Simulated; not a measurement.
Write a Python script for the Python package of the program (0.2.0) that makes a single point in a Gaussian basis of CH4NOSSb, SMILES O=C(S)[NH][SbH2]. Settings: PBE-QIDH, def2-SVP basis, multiplicity 1.

```xyz
9

O     1.1038   -1.3983    0.9434
C     1.0428   -0.4700    0.0367
S     2.5560    0.2639   -0.5102
N    -0.1100   -0.0333   -0.5521
Sb   -2.0207   -0.8687    0.0242
H     2.5020    1.2969    0.4695
H    -0.1558    0.6949   -1.2841
H    -2.8703    0.4510   -0.7623
H    -1.9593    0.0173    1.6178
```

`ch4nossb_energy.py`
```python
'''Electronic structure of the CH4NOSSb molecule.'''

import sys

import dft as az

BASIS_SET = 'def2-SVP'

GEOMETRY = '''
O     1.10380   -1.39830    0.94340
C     1.04280   -0.47000    0.03670
S     2.55600    0.26390   -0.51020
N    -0.11000   -0.03330   -0.55210
Sb   -2.02070   -0.86870    0.02420
H     2.50200    1.29690    0.46950
H    -0.15580    0.69490   -1.28410
H    -2.87030    0.45100   -0.76230
H    -1.95930    0.01730    1.61780
'''

ch4nossb = az.Crystal.molecule()
for line in GEOMETRY.strip().splitlines():
    symbol, *xyz = line.split()
    ch4nossb = ch4nossb.atom(symbol, [float(v) for v in xyz])

setup = (
    ch4nossb.calculation()
    .basis(gaussian=BASIS_SET)
    .functional(az.LibraryFunctional('PBE-QIDH'))
)
try:
    report = setup.run(threads=1, backend='cpu').report
except az.DftError as error:
    sys.exit(f'{type(error).__name__}: {error}')

print('reference energy %16.6f eV' % report['reference_energy_ev'])
print('total energy     %16.6f eV' % report['free_energy_ev'])
print('occupied orbitals outside the frozen core (up, down):', report['n_occupied'], ' frozen:', report['n_frozen'], ' virtual:', report['n_virtual'])
```

Output of `python ch4nossb_energy.py`:
```text
reference energy    -21975.306875 eV
total energy        -21983.048915 eV
occupied orbitals outside the frozen core (up, down): [20, 20]  frozen: 12  virtual: [74, 74]
```

Reading the output:
- Total energies depend on the basis set; only differences at equal settings carry meaning.
- The geometry is a force-field or estimated start, not a minimum of this method, and the basis set is short of its limit.
- def2 sets replace the cores of elements past krypton by effective core potentials.
- Timing: 7.4 s on 1 thread of Arm Neoverse V1, on a shared host, peak memory 0.28 GiB.
